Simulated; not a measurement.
# Mo3Os: one candidate structure, part 2 of 3

Where does Mo3Os go from the start given, Ni3Sn (D0_19) type (P6_3/mmc, No. 194)?

DFT PBE, scalar-relativistic, plane waves, PAW. The steps go on from the part before.

**3. Relaxing cell and atoms**

Edit input.yaml of step 2 so:

```diff
@@ -17,3 +17,3 @@
 kpoints:
-  mp_grid: { grid: [6, 6, 4] }
+  mp_grid: { grid: [12, 12, 8] }
 hamiltonian:
@@ -22,3 +22,2 @@
   occupations: { method: gaussian, width: 0.1 }
-  lower_state_search: "off"
 output:
@@ -27 +26,6 @@
   eigenvalues: true
+relax:
+  adjacent_minimum: "off"
+  f_tol: 0.01
+  max_steps: 80
+  cell: { stress_tol: 0.05 }
```

Launch:

```console
$ dft run input.yaml --threads 1 --pin off --max-ram 2560MiB --backend cpu --events-out ev --progress --plain --runs-dir out
```

The program printed:

```text
Warning: RAYON_NUM_THREADS=1 ignored (pool sized by the plan → 1); use --threads N
Engine: dft, x86_64-unknown-linux-gnu
Pseudopotentials: kind: paw
Pseudopotential: Mo, paw, valence charge 14, recommended cutoff 420 eV (normal), Mo.paw
Pseudopotential: Os, paw, valence charge 16, recommended cutoff 420 eV (normal), Os.paw
Functional definition: PBE
  parameter kappa = 0.804
  parameter beta = 0.06672455060314922
  exchange = pbe_x(kappa = kappa, mu = beta*pi^2/3)
  correlation = pbe_c(beta = beta)
Crystal: 8 atoms, lattice volume = 123.617 Å³
Basis set: ecut = 420 eV, 2415 PW (Γ), exchange–correlation on 80×80×64 points (8 copies of the dense FFT grid, shifted against one another)
Bands: 70, of which v1, the nominal top of the filled ones, is band 58 counted from 1 (57 counted from 0)
Symmetry: 24 space group operations
Space group: P63/mmc (ITA 194), of the structure as read, at distance tolerance 5.0e-5 Å
k-points: 95 of 1152
Non-local potential: Mo, projectors of the file, l = 0: 3, l = 1: 2, l = 2: 2, l = 3: 1
Non-local potential: Os, projectors of the file, l = 0: 3, l = 1: 2, l = 2: 2, l = 3: 1
PAW form: soft (Blöchl's): semilocal exchange-correlation on the pseudo side does not see the compensation charge
PAW one-centre angular grid: Mo, 590 points (default); XC on 64 Gauss nodes
PAW one-centre angular grid: Os, 590 points (default); XC on 64 Gauss nodes
Initial density: superposition of atomic densities (neutral atoms: chi_scale 0, normalization atom), corrected by the library's trained network
Initial wavefunctions: pseudopotential atomic-orbital guess
Functional: x = pbe(κ = 0.804, μ = 0.2195149727645171), c = pbe(β = 0.06672455060314922)
SCF iter   1: F=—  HF=-52503.238710 eV  |F-HF|=—  |Δ(HF+E_count)|=         —  Δρ=8.27e-3  dr2=6.42e-2  ethr=1.77e-3  ⟨swp⟩=4.9  Hψ=20920  notcnv=0
preconditioner: auto → Kerker (q_TF=auto, 2.700 Å⁻¹)  [metal: Δε(μ)=0.009 eV  Ē_g=4.337 eV  σ=0.100 eV  W_gap=0.05  n_scr=44 (ndim 8)  ℏωp=24.1 eV  f_vac=0.000  D(μ)=11.16/eV (n_scr^D=136)]
SCF iter   2: F=—  HF=-52503.232760 eV  |F-HF|=—  |Δ(HF+E_count)|=   5.95e-3  Δρ=4.80e-3  dr2=2.09e-2  ethr=5.53e-5  ⟨swp⟩=1.8  Hψ=8060  notcnv=0  defer=2
SCF iter   3: F=—  HF=-52503.229879 eV  |F-HF|=—  |Δ(HF+E_count)|=   2.88e-3  Δρ=6.57e-4  dr2=3.74e-4  ethr=1.80e-5  ⟨swp⟩=2.0  Hψ=8636  notcnv=0  defer=2
SCF iter   4: F=—  HF=-52503.229837 eV  |F-HF|=—  |Δ(HF+E_count)|=   4.17e-5  Δρ=1.10e-4  dr2=8.18e-6  ethr=3.22e-7  ⟨swp⟩=2.4  Hψ=8510  notcnv=0  defer=2
SCF iter   5: F=—  HF=-52503.229839 eV  |F-HF|=—  |Δ(HF+E_count)|=   1.57e-6  Δρ=2.24e-5  dr2=5.73e-7  ethr=7.05e-9  ⟨swp⟩=2.2  Hψ=8703  notcnv=0  defer=2
SCF iter   6: F=-52503.229839 eV  HF=-52503.229839 eV  |F-HF|=5.38e-10  |Δ(HF+E_count)|=   6.40e-8  Δρ=3.13e-6  dr2=7.47e-9  ethr=8.62e-11  ⟨swp⟩=8.1  Hψ=24231  notcnv=0
SCF 1 converged in 6 iterations: F = -52503.229839 eV  dr2 = 7.47e-9
relax step   1: F+E_penalty+E_count = -52503.22983898 eV  Δ(F+E_penalty+E_count) = +0.000e0 eV  max|allowed force component| = 2.581e-1 eV/Å  Δτ_max = 0.0000 Å  P = +0.779 GPa  Ω = 123.617 Å³  (6 SCF iters, dr2 threshold 1.00e-7 eV, accepted)
Crystal: 8 atoms, lattice volume = 124.819 Å³
Initial density: handed on by an earlier stage of this run
Initial wavefunctions: those handed on with the density
iter 1 solved again at ethr=5.99e-5 eV; its pass at ethr=3.10e-3 eV (dr2=6.95e-2 eV) is discarded
SCF iter   1: F=—  HF=-52503.240866 eV  |F-HF|=—  |Δ(HF+E_count)|=         —  Δρ=4.79e-3  dr2=6.89e-2  ethr=5.99e-5  ⟨swp⟩=1.1  Hψ=29037  notcnv=0
preconditioner: auto → Kerker (q_TF=auto, 2.695 Å⁻¹)  [metal: Δε(μ)=0.001 eV  Ē_g=4.321 eV  σ=0.100 eV  W_gap=0.01  n_scr=44 (ndim 8)  ℏωp=24.0 eV  f_vac=0.000  D(μ)=10.92/eV (n_scr^D=136)]
SCF iter   2: F=—  HF=-52503.234266 eV  |F-HF|=—  |Δ(HF+E_count)|=   6.60e-3  Δρ=2.81e-3  dr2=2.63e-2  ethr=5.94e-5  ⟨swp⟩=1.0  Hψ=6650  notcnv=0
SCF iter   3: F=—  HF=-52503.229870 eV  |F-HF|=—  |Δ(HF+E_count)|=   4.40e-3  Δρ=3.75e-4  dr2=2.18e-4  ethr=2.26e-5  ⟨swp⟩=2.0  Hψ=8883  notcnv=0
SCF iter   4: F=—  HF=-52503.229831 eV  |F-HF|=—  |Δ(HF+E_count)|=   3.91e-5  Δρ=8.69e-5  dr2=6.89e-6  ethr=1.88e-7  ⟨swp⟩=2.0  Hψ=9115  notcnv=0
iter 5 did not close the SCF: its close was put off for the readings that it lacked (scf_convergence_deferred on its scf_iter line)
SCF iter   5: F=-52503.229830 eV  HF=-52503.229830 eV  |F-HF|=2.64e-8  |Δ(HF+E_count)|=   2.87e-7  Δρ=1.71e-5  dr2=2.86e-7  ethr=5.94e-9  ⟨swp⟩=1.8  Hψ=7306  notcnv=0
SCF iter   6: F=-52503.229830 eV  HF=-52503.229830 eV  |F-HF|=1.23e-9  |Δ(HF+E_count)|=   6.58e-9  Δρ=2.19e-6  dr2=4.88e-9  ethr=2.47e-10  ⟨swp⟩=3.1  Hψ=22095  notcnv=0
the search or the solves at the SCF's close seem to have found levels that the self-consistency loop had missed (the run counts 1). By its estimate they hold under 1e-12 electrons; where the run keeps them, the occupations were computed again with them
SCF 2 converged in 6 iterations: F = -52503.229830 eV  dr2 = 4.88e-9
relax step   2: F+E_penalty+E_count = -52503.22983041 eV  Δ(F+E_penalty+E_count) = +8.567e-6 eV  max|allowed force component| = 2.175e-1 eV/Å  Δτ_max = 0.0265 Å  P = -1.567 GPa  Ω = 124.819 Å³  energy of the carried Pulay correction = -3.739e-4 eV  (6 SCF iters, dr2 threshold 8.00e-7 eV, accepted)
Crystal: 8 atoms, lattice volume = 123.951 Å³
iter 1 solved again at ethr=1.10e-5 eV; its pass at ethr=3.10e-3 eV (dr2=1.28e-2 eV) is discarded
SCF iter   1: F=—  HF=-52503.244347 eV  |F-HF|=—  |Δ(HF+E_count)|=         —  Δρ=2.10e-3  dr2=1.27e-2  ethr=1.10e-5  ⟨swp⟩=2.6  Hψ=27306  notcnv=0
preconditioner: auto → Kerker (q_TF=auto, 2.698 Å⁻¹)  [metal: Δε(μ)=0.000 eV  Ē_g=4.345 eV  σ=0.100 eV  W_gap=0.00  n_scr=44 (ndim 8)  ℏωp=24.1 eV  f_vac=0.000  D(μ)=10.96/eV (n_scr^D=136)]
SCF iter   2: F=—  HF=-52503.243159 eV  |F-HF|=—  |Δ(HF+E_count)|=   1.19e-3  Δρ=1.23e-3  dr2=4.75e-3  ethr=1.10e-5  ⟨swp⟩=1.0  Hψ=6650  notcnv=0
SCF iter   3: F=—  HF=-52503.242356 eV  |F-HF|=—  |Δ(HF+E_count)|=   8.03e-4  Δρ=1.63e-4  dr2=5.52e-5  ethr=4.10e-6  ⟨swp⟩=2.0  Hψ=8835  notcnv=0
SCF iter   4: F=—  HF=-52503.242345 eV  |F-HF|=—  |Δ(HF+E_count)|=   1.15e-5  Δρ=4.06e-5  dr2=1.21e-6  ethr=4.76e-8  ⟨swp⟩=2.0  Hψ=9089  notcnv=0
iter 5 did not close the SCF: its close was put off for the readings that it lacked (scf_convergence_deferred on its scf_iter line)
SCF iter   5: F=-52503.242345 eV  HF=-52503.242345 eV  |F-HF|=9.84e-9  |Δ(HF+E_count)|=   1.90e-8  Δρ=7.84e-6  dr2=6.07e-8  ethr=1.04e-9  ⟨swp⟩=1.5  Hψ=6946  notcnv=0
SCF iter   6: F=-52503.242345 eV  HF=-52503.242345 eV  |F-HF|=6.84e-10  |Δ(HF+E_count)|=   3.75e-9  Δρ=1.25e-6  dr2=1.69e-9  ethr=5.23e-11  ⟨swp⟩=2.1  Hψ=19150  notcnv=0
SCF 3 converged in 6 iterations: F = -52503.242345 eV  dr2 = 1.69e-9
relax step   3: F+E_penalty+E_count = -52503.24234497 eV  Δ(F+E_penalty+E_count) = -1.251e-2 eV  max|allowed force component| = 1.810e-2 eV/Å  Δτ_max = 0.0117 Å  P = +0.148 GPa  Ω = 123.951 Å³  energy of the carried Pulay correction = -1.044e-4 eV  (6 SCF iters, dr2 threshold 8.00e-7 eV, accepted)
Crystal: 8 atoms, lattice volume = 124.021 Å³
iter 1 solved again at ethr=1.04e-7 eV; its pass at ethr=3.10e-3 eV (dr2=1.20e-4 eV) is discarded
SCF iter   1: F=—  HF=-52503.242445 eV  |F-HF|=—  |Δ(HF+E_count)|=         —  Δρ=2.04e-4  dr2=1.18e-4  ethr=1.04e-7  ⟨swp⟩=3.0  Hψ=27497  notcnv=0
preconditioner: auto → Kerker (q_TF=auto, 2.698 Å⁻¹)  [metal: Δε(μ)=0.002 eV  Ē_g=4.343 eV  σ=0.100 eV  W_gap=0.01  n_scr=44 (ndim 8)  ℏωp=24.0 eV  f_vac=0.000  D(μ)=10.99/eV (n_scr^D=136)]
SCF iter   2: F=—  HF=-52503.242439 eV  |F-HF|=—  |Δ(HF+E_count)|=   6.15e-6  Δρ=1.14e-4  dr2=3.95e-5  ethr=1.02e-7  ⟨swp⟩=1.0  Hψ=6650  notcnv=0
SCF iter   3: F=—  HF=-52503.242433 eV  |F-HF|=—  |Δ(HF+E_count)|=   6.30e-6  Δρ=1.65e-5  dr2=9.29e-7  ethr=3.41e-8  ⟨swp⟩=2.0  Hψ=8256  notcnv=0
iter 4 did not close the SCF: its close was put off for the readings that it lacked (scf_convergence_deferred on its scf_iter line)
SCF iter   4: F=-52503.242433 eV  HF=-52503.242433 eV  |F-HF|=6.72e-9  |Δ(HF+E_count)|=   2.61e-7  Δρ=4.65e-6  dr2=1.91e-8  ethr=8.01e-10  ⟨swp⟩=2.0  Hψ=8687  notcnv=0
iter 5 did not close the SCF: its close was put off for the readings that it lacked (scf_convergence_deferred on its scf_iter line)
SCF iter   5: F=-52503.242433 eV  HF=-52503.242433 eV  |F-HF|=2.04e-10  |Δ(HF+E_count)|=  6.11e-10  Δρ=9.69e-7  dr2=8.10e-10  ethr=1.65e-11  ⟨swp⟩=2.0  Hψ=8701  notcnv=0
SCF iter   6: F=-52503.242433 eV  HF=-52503.242433 eV  |F-HF|=3.64e-11  |Δ(HF+E_count)|=  7.28e-11  Δρ=2.03e-7  dr2=4.76e-11  ethr=1.00e-12  ⟨swp⟩=1.1  Hψ=18094  notcnv=0
SCF 4 converged in 6 iterations: F = -52503.242433 eV  dr2 = 4.76e-11
relax step   4: F+E_penalty+E_count = -52503.24243252 eV  Δ(F+E_penalty+E_count) = -8.755e-5 eV  max|allowed force component| = 1.336e-3 eV/Å  Δτ_max = 0.0010 Å  P = -0.018 GPa  Ω = 124.021 Å³  energy of the carried Pulay correction = -1.262e-4 eV  (6 SCF iters, dr2 threshold 1.72e-7 eV, accepted)
Crystal: 8 atoms, lattice volume = 124.019 Å³
iter 1 solved again at ethr=2.63e-9 eV; its pass at ethr=3.10e-3 eV (dr2=3.06e-6 eV) is discarded
SCF iter   1: F=—  HF=-52503.242449 eV  |F-HF|=—  |Δ(HF+E_count)|=         —  Δρ=8.18e-5  dr2=5.06e-6  ethr=2.63e-9  ⟨swp⟩=3.0  Hψ=30490  notcnv=0
preconditioner: auto → Kerker (q_TF=auto, 2.698 Å⁻¹)  [metal: Δε(μ)=0.001 eV  Ē_g=4.344 eV  σ=0.100 eV  W_gap=0.01  n_scr=44 (ndim 8)  ℏωp=24.0 eV  f_vac=0.000  D(μ)=11.00/eV (n_scr^D=136)]
SCF iter   2: F=—  HF=-52503.242453 eV  |F-HF|=—  |Δ(HF+E_count)|=   3.78e-6  Δρ=4.51e-5  dr2=1.67e-6  ethr=2.63e-9  ⟨swp⟩=1.0  Hψ=6651  notcnv=0
SCF iter   3: F=—  HF=-52503.242453 eV  |F-HF|=—  |Δ(HF+E_count)|=   4.15e-7  Δρ=5.02e-6  dr2=2.40e-8  ethr=1.44e-9  ⟨swp⟩=2.2  Hψ=8840  notcnv=0
iter 4 did not close the SCF: its close was put off for the readings that it lacked (scf_convergence_deferred on its scf_iter line)
SCF iter   4: F=-52503.242453 eV  HF=-52503.242453 eV  |F-HF|=1.46e-11  |Δ(HF+E_count)|=   3.05e-9  Δρ=8.81e-7  dr2=4.01e-10  ethr=2.07e-11  ⟨swp⟩=2.1  Hψ=9220  notcnv=0
iter 5 did not close the SCF: its close was put off for the readings that it lacked (scf_convergence_deferred on its scf_iter line)
SCF iter   5: F=-52503.242453 eV  HF=-52503.242453 eV  |F-HF|=1.46e-11  |Δ(HF+E_count)|=  5.09e-11  Δρ=1.31e-7  dr2=1.34e-11  ethr=1.00e-12  ⟨swp⟩=1.1  Hψ=6665  notcnv=0
SCF iter   6: F=-52503.242453 eV  HF=-52503.242453 eV  |F-HF|=1.46e-11  |Δ(HF+E_count)|=  1.46e-11  Δρ=2.96e-8  dr2=7.86e-13  ethr=1.00e-12  ⟨swp⟩=1.1  Hψ=13720  notcnv=0
SCF 5 converged in 6 iterations: F = -52503.242453 eV  dr2 = 7.86e-13
relax step   5: F+E_penalty+E_count = -52503.24245280 eV  Δ(F+E_penalty+E_count) = -2.028e-5 eV  max|allowed force component| = 1.631e-4 eV/Å  Δτ_max = 0.0001 Å  P = -0.010 GPa  Ω = 124.019 Å³  energy of the carried Pulay correction = -1.253e-4 eV  (6 SCF iters, dr2 threshold 8.63e-9 eV, accepted)
Initial wavefunctions: pseudopotential atomic-orbital guess (no wavefunctions were taken with the density)
iter 1 solved again at ethr=4.05e-8 eV; its pass at ethr=3.10e-3 eV (dr2=4.70e-5 eV) is discarded
SCF iter   1: F=—  HF=-52503.242567 eV  |F-HF|=—  |Δ(HF+E_count)|=         —  Δρ=5.19e-5  dr2=9.16e-8  ethr=4.05e-8  ⟨swp⟩=3.2  Hψ=36953  notcnv=0
preconditioner: auto → Kerker (q_TF=auto, 2.698 Å⁻¹)  [metal: Δε(μ)=0.001 eV  Ē_g=4.344 eV  σ=0.100 eV  W_gap=0.01  n_scr=44 (ndim 8)  ℏωp=24.0 eV  f_vac=0.000  D(μ)=10.99/eV (n_scr^D=136)]
SCF iter   2: F=—  HF=-52503.242575 eV  |F-HF|=—  |Δ(HF+E_count)|=   8.24e-6  Δρ=2.64e-5  dr2=2.32e-8  ethr=7.89e-11  ⟨swp⟩=2.0  Hψ=11607  notcnv=0
SCF iter   3: F=—  HF=-52503.242577 eV  |F-HF|=—  |Δ(HF+E_count)|=   1.42e-6  Δρ=6.93e-7  dr2=1.81e-10  ethr=2.00e-11  ⟨swp⟩=1.0  Hψ=6651  notcnv=0
iter 4 did not close the SCF: its close was put off for the readings that it lacked (scf_convergence_deferred on its scf_iter line)
SCF iter   4: F=-52503.242577 eV  HF=-52503.242577 eV  |F-HF|=3.64e-11  |Δ(HF+E_count)|=  6.33e-10  Δρ=1.71e-7  dr2=2.65e-11  ethr=1.00e-12  ⟨swp⟩=1.0  Hψ=6650  notcnv=0
iter 5 did not close the SCF: its close was put off for the readings that it lacked (scf_convergence_deferred on its scf_iter line)
SCF iter   5: F=-52503.242577 eV  HF=-52503.242577 eV  |F-HF|=1.46e-11  |Δ(HF+E_count)|=  7.28e-12  Δρ=3.41e-8  dr2=9.48e-13  ethr=1.00e-12  ⟨swp⟩=1.0  Hψ=6650  notcnv=0
iter 6 did not close the SCF: its close was put off for the readings that it lacked (scf_convergence_deferred on its scf_iter line)
SCF iter   6: F=-52503.242577 eV  HF=-52503.242577 eV  |F-HF|=0.00e0  |Δ(HF+E_count)|=  2.18e-11  Δρ=7.78e-9  dr2=3.69e-14  ethr=1.00e-12  ⟨swp⟩=1.0  Hψ=6650  notcnv=0
iter 7 did not close the SCF: its close was put off for the readings that it lacked (scf_convergence_deferred on its scf_iter line)
SCF iter   7: F=-52503.242577 eV  HF=-52503.242577 eV  |F-HF|=7.28e-12  |Δ(HF+E_count)|=    0.00e0  Δρ=1.27e-9  dr2=9.61e-16  ethr=1.00e-12  ⟨swp⟩=1.0  Hψ=6650  notcnv=0
SCF iter   8: F=-52503.242577 eV  HF=-52503.242577 eV  |F-HF|=1.46e-11  |Δ(HF+E_count)|=  1.46e-11  Δρ=2.74e-10  dr2=9.59e-17  ethr=1.00e-12  ⟨swp⟩=1.0  Hψ=13680  notcnv=0
SCF 6 converged in 8 iterations: F = -52503.242577 eV  dr2 = 9.59e-17
relax step   6: F+E_penalty+E_count = -52503.24257676 eV  Δ(F+E_penalty+E_count) = -1.240e-4 eV  max|allowed force component| = 1.643e-4 eV/Å  Δτ_max = 0.0000 Å  P = -0.011 GPa  Ω = 124.019 Å³  stress off target by 2.61e-2 GPa  SCF on the basis re-selected at this cell (its energy is not comparable with the rows above)  (8 SCF iters)
basis re-selected at this cell: Δ(F+E_penalty+E_count) = -1.240e-4 eV, ΔP = -0.001 GPa vs the last step (what re-selecting the basis moved, of the pressure what is left beyond the Pulay correction that the steps carried, after the strain that the cell walked since its last selection, with what the two solves' SCF thresholds leave and, on support functions, any second-order correction that the steps lacked; it is no measure of the basis error at this ecutwfc). This SCF's stress stands 2.61e-2 GPa from its target on what of the cell is left free (relax.cell.stress_tol is 5.00e-2 GPa) and its largest allowed force component is 1.64e-4 eV/Å (relax.f_tol is 1.00e-2 eV/Å): within both
SCF converged after 8 iterations
Free energy (F): -52503.242577 eV
Harris-Foulkes:  -52503.242577 eV  (|F-HF|=1.46e-11)
Internal energy: -52503.187603 eV  (E = F + TS)
E sigma→0 (E₀):  -52503.215090 eV
Entropy (-TS):   -0.054974 eV (-6.872 meV/atom)
Fermi energy:    21.311900 eV
--- Per-component energies (eV) ---
  E_band       = -523.456159
  E_kinetic    = 3770.001701
  E_local      = -6510.580832  (includes V_loc(G=0)·N_el)
  E_nonlocal   = 854.867684
  E_hartree    = 2293.181653
  E_xc         = -1633.530076
  E_vxc        = -1941.118070  (∫ρ·V_xc dr)
  E_paw        = -37231.356193  (= ΣΔE_a)
  E_vpaw       = -1282.990028  (= ΣTr[D̂ρ^β])
  E_aug_tail   = 0.000080  (compensation charges beyond the density's cutoff)
  E_ewald      = -14045.771620
  E_smearing   = -0.054974  (= −TS)
  E_closure    = -0.000000  (closes the sum)
  Σ components = -52503.242577   (vs F -52503.242577, Δ=0.00e0)
--- Forces (eV/Å), atoms counted from 1 ---
  atom   1  Mo     0.00000000    -0.00016433     0.00000000
  atom   2  Mo     0.00014231    -0.00008216     0.00000000
  atom   3  Mo     0.00014231     0.00008216     0.00000000
  atom   4  Mo     0.00000000     0.00016433     0.00000000
  atom   5  Mo    -0.00014231     0.00008216     0.00000000
  atom   6  Mo    -0.00014231    -0.00008216     0.00000000
  atom   7  Os     0.00000000    -0.00000000     0.00000000
  atom   8  Os    -0.00000000     0.00000000     0.00000000
  max |Σ_I F_I| component: 4.63e-18 eV/Å
--- Stress (GPa, compression-positive) ---
       -0.026063      -0.000000       0.000000
       -0.000000      -0.026063       0.000000
        0.000000       0.000000       0.020387
  P = ⅓ Tr σ = -0.0106 GPa (-0.106 kbar)
--- Band table (eV; the first three rows and the last of 95) ---
  k-point 0: bands = ["-64.3767", "-64.3764", "-39.4018", "-39.2352", "-39.2352", "-39.2300", "-39.1517", "-39.1517", "-23.8493", "-23.8394", "-23.8167", "-23.8167", "-23.8067", "-23.8067", "-14.0488", "-13.8735", "-13.8105", "-13.6162", "-13.6162", "-13.5611", "-13.5611", "-13.5282", "-13.5282", "-13.2691", "-13.0743", "-13.0743", "-12.9537", "-12.9537", "-12.9325", "-12.9302", "-12.9246", "-12.9246", "13.6202", "15.8121", "16.2645", "16.2645", "16.2867", "16.6023", "16.7873", "16.7873", "16.9636", "16.9636", "17.1283", "19.4271", "19.4271", "19.8766", "20.1604", "20.1604", "20.2946", "20.4922", "20.4922", "20.5085", "20.6828", "20.6828", "20.7093", "20.7456", "20.9319", "20.9319", "21.4159", "21.4159", "21.7279", "21.7279", "22.7054", "24.5468", "24.5468", "24.8053", "24.8053", "25.1802", "25.1802", "25.2160"]
  k-point 1: bands = ["-64.3767", "-64.3764", "-39.3954", "-39.2367", "-39.2320", "-39.2320", "-39.1548", "-39.1548", "-23.8483", "-23.8392", "-23.8167", "-23.8167", "-23.8074", "-23.8074", "-14.0423", "-13.9112", "-13.7477", "-13.6870", "-13.6870", "-13.5887", "-13.5887", "-13.4343", "-13.4343", "-13.2566", "-13.0682", "-13.0682", "-12.9658", "-12.9545", "-12.9545", "-12.9457", "-12.9217", "-12.9217", "13.7832", "15.7451", "16.3300", "16.3300", "16.3468", "16.3468", "16.3508", "16.3633", "17.5249", "17.5249", "17.6559", "19.0696", "19.1030", "19.1030", "19.9487", "19.9487", "20.1038", "20.1038", "20.1929", "20.4309", "20.6703", "20.8202", "20.8202", "21.3622", "21.3622", "21.7849", "21.7849", "21.8325", "21.9455", "21.9455", "22.2484", "24.5523", "24.5523", "24.6898", "24.6898", "24.9579", "24.9579", "25.1501"]
  k-point 2: bands = ["-64.3766", "-64.3764", "-39.3773", "-39.2558", "-39.2229", "-39.2229", "-39.1638", "-39.1638", "-23.8458", "-23.8391", "-23.8164", "-23.8164", "-23.8092", "-23.8092", "-14.0256", "-13.9474", "-13.7550", "-13.7550", "-13.6533", "-13.6533", "-13.6398", "-13.3025", "-13.3025", "-13.2210", "-13.0644", "-13.0602", "-13.0602", "-12.9831", "-12.9560", "-12.9560", "-12.9190", "-12.9190", "14.2380", "15.5783", "16.0586", "16.0586", "16.2863", "16.4802", "16.4802", "16.5531", "18.0386", "18.0386", "18.0723", "18.2781", "18.2839", "18.2839", "19.9453", "20.0336", "20.0336", "20.2138", "20.2138", "20.6119", "20.6119", "20.6494", "20.8333", "21.2784", "21.4153", "21.4153", "22.4181", "22.4181", "22.9574", "22.9574", "23.1192", "23.9439", "23.9439", "24.3565", "24.5017", "24.5017", "24.9274", "24.9274"]
  k-point 94: bands = ["-64.3765", "-64.3765", "-39.2637", "-39.2637", "-39.2482", "-39.2482", "-39.1933", "-39.1933", "-23.8405", "-23.8405", "-23.8087", "-23.8087", "-23.8086", "-23.8086", "-13.7437", "-13.7437", "-13.7055", "-13.7055", "-13.6556", "-13.6556", "-13.4121", "-13.4121", "-13.3245", "-13.3245", "-13.1815", "-13.1815", "-13.1438", "-13.1438", "-13.0006", "-13.0006", "-12.9861", "-12.9861", "16.4682", "16.4682", "17.2579", "17.2579", "17.2826", "17.2826", "17.6945", "17.6945", "18.3393", "18.3393", "18.4143", "18.4143", "18.6587", "18.6587", "18.9260", "18.9260", "19.4621", "19.4621", "19.5659", "19.5659", "19.6063", "19.6063", "19.8399", "19.8399", "21.4215", "21.4215", "21.4421", "21.4421", "21.6829", "21.6829", "21.8637", "21.8637", "24.0963", "24.0963", "24.2205", "24.2205", "24.4465", "24.4465"]
--- Relaxed structure (5 steps of the walk, 5 accepted, 1 SCFs on fresh bases) ---
  F+E_penalty+E_count = -52503.24257676 eV   max|allowed force component| = 1.643e-4 eV/Å   (the final SCF, on the basis selected at the relaxed cell)
  cell:  # Å, volume = 124.0185 Å³
    - [5.620161602062153, 0.0, 0.0]
    - [-2.8100808010310767, 4.867202720759674, 0.0]
    - [0.0, 0.0, 4.533758183779176]
  atoms:
    - { symbol: Mo, position: [0.8315726738385945, 0.663145347677189, 0.25] }
    - { symbol: Mo, position: [0.16842732616140588, 0.8315726738385948, 0.7500000000000001] }
    - { symbol: Mo, position: [0.33685465232281125, 0.16842732616140568, 0.25] }
    - { symbol: Mo, position: [0.16842732616140568, 0.33685465232281137, 0.7500000000000001] }
    - { symbol: Mo, position: [0.8315726738385943, 0.16842732616140568, 0.25] }
    - { symbol: Mo, position: [0.663145347677189, 0.8315726738385948, 0.7500000000000001] }
    - { symbol: Os, position: [0.33333333333333337, 0.6666666666666669, 0.25] }
    - { symbol: Os, position: [0.6666666666666667, 0.33333333333333337, 0.7500000000000001] }
```

Wall time 4.2 min (1 thread of Intel Xeon Platinum 8375C at 2.90GHz (Ice Lake), shared host); peak memory 0.84 GiB.

Relaxation path:

| step | E - E(step 1) (eV/cell) | largest force component (eV/Å) | pressure (GPa) | volume (Å³) |
| --- | --- | --- | --- | --- |
| 1 | 0.0000 | 0.2581 | 0.78 | 123.62 |
| 2 | 0.0000 | 0.2175 | -1.57 | 124.82 |
| 3 | -0.0125 | 0.0181 | 0.15 | 123.95 |
| 4 | -0.0126 | 0.0013 | -0.02 | 124.02 |
| 5 | -0.0126 | 0.0002 | -0.01 | 124.02 |
| 6 | -0.0127 | 0.0002 | -0.01 | 124.02 |

Step 1 is the start. Step 6 repeats the geometry before it on a plane-wave basis chosen anew for that cell, so its energy need not be comparable with the rows above.

|  | before | after | change |
| --- | --- | --- | --- |
| a (Å) | 5.623 | 5.620 | -0.1 % |
| b (Å) | 5.623 | 5.620 | -0.1 % |
| c (Å) | 4.514 | 4.534 | +0.4 % |
| volume (Å³/atom) | 15.45 | 15.50 | +0.3 % |
| shortest distance (Å) | 2.778 | 2.778 | 0.0 % |
| space group (0.01 Å) | P6_3/mmc | P6_3/mmc | same |

The run keeps the 24 symmetry operations of the start, so it could not have lowered the symmetry.

(Part 2 of 3 ends here.)
